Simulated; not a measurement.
# TlSi3: a trial structure relaxed

Where does TlSi3 go from the start given, Li3N type (P6/mmm, No. 191)?

Method: DFT PBE, scalar-relativistic, plane waves, PAW.

## (1) The system as given

It takes space group P6/mmm (No. 191, hexagonal). Conventional cell: a = 4.388 Å, b = 4.388 Å, c = 4.631 Å, α = 90.00°, β = 90.00°, γ = 120.00°. Around Tl (site symmetry 6/mmm) lie 8 Si at 2.32 to 2.53 Å. Si (site symmetry 6/mmm) has 2 Tl at 2.32 Å as nearest neighbours. Si (site symmetry -6m2) is surrounded by 3 Si at 2.53 Å and 3 Tl at 2.53 Å.

As a file:

```
CELL_PARAMETERS angstrom
4.38760 0.00000 0.00000
-2.19380 3.79977 0.00000
0.00000 0.00000 4.63065
ATOMIC_POSITIONS crystal
Tl 0.00000 0.00000 0.00000
Si 0.00000 0.00000 0.50000
Si 0.33333 0.66667 0.00000
Si 0.66667 0.33333 0.00000
```

This is candidate A: Li3N type (P6/mmm, No. 191).

## (2) A first look at the start (candidate A)

File input.yaml:

```yaml
crystal:
  lattice:
    - [4.3875958268, 0.0, 0.0]
    - [-2.1937979134, 3.7997694476, 0.0]
    - [0.0, 0.0, 4.6306520897]
  atoms:
    - { symbol: Tl, position: [0.0, 0.0, 0.0] }
    - { symbol: Si, position: [0.0, 0.0, 0.5] }
    - { symbol: Si, position: [0.3333333333, 0.6666666667, 0.0] }
    - { symbol: Si, position: [0.6666666667, 0.3333333333, 0.0] }
basis:
  ecutwfc: 420
kpoints:
  mp_grid: { grid: [6, 6, 4] }
hamiltonian:
  xc: pbe
scf:
  occupations: { method: gaussian, width: 0.1 }
  lower_state_search: "off"
output:
  forces: true
  stress: true
  eigenvalues: true
```

Launch:

```bash
$ dft run input.yaml --threads 1 --pin off --max-ram 2560MiB --backend cpu --events-out ev --progress --plain --runs-dir out
```

What it wrote (excerpt; [...] marks lines left out):

```text
[...]
SCF converged after 7 iterations
Free energy (F): -13342.755927 eV
[...]
E sigma→0 (E₀):  -13342.748719 eV
Entropy (-TS):   -0.014416 eV (-3.604 meV/atom)
Fermi energy:    9.659532 eV
[...]
--- Forces (eV/Å), atoms counted from 1 ---
  atom   1  Tl    -0.00000000     0.00000000     0.00000000
  atom   2  Si    -0.00000000    -0.00000000     0.00000000
  atom   3  Si    -0.00000000     0.00000000    -0.00000000
  atom   4  Si    -0.00000000    -0.00000000     0.00000000
[...]
--- Stress (GPa, compression-positive) ---
       35.617581      -0.000000      -0.000000
        0.000000      35.617581       0.000000
       -0.000000       0.000000      35.717677
  P = ⅓ Tr σ = 35.6509 GPa (356.509 kbar)
--- Band table (eV; the first three rows and the last of 21) ---
  k-point 0: bands = ["-4.9467", "-4.3380", "-4.0480", "-4.0480", "-3.6483", "-3.6483", "4.2195", "4.5921", "6.4142", "6.4142", "6.8866", "7.6359", "7.6359", "8.3874", "10.8420", "12.0588", "12.0588"]
[...]
```

Wall time 1.8 s (1 thread of Arm Neoverse V2, shared host); peak memory 0.32 GiB.

Read-out: pressure 35.7 GPa, largest force 0.00 eV/Å, gap on this mesh none (metal). With stress or forces this large, a rough relaxation on a coarse mesh goes ahead of the careful one.

[end of part 1 of 3]
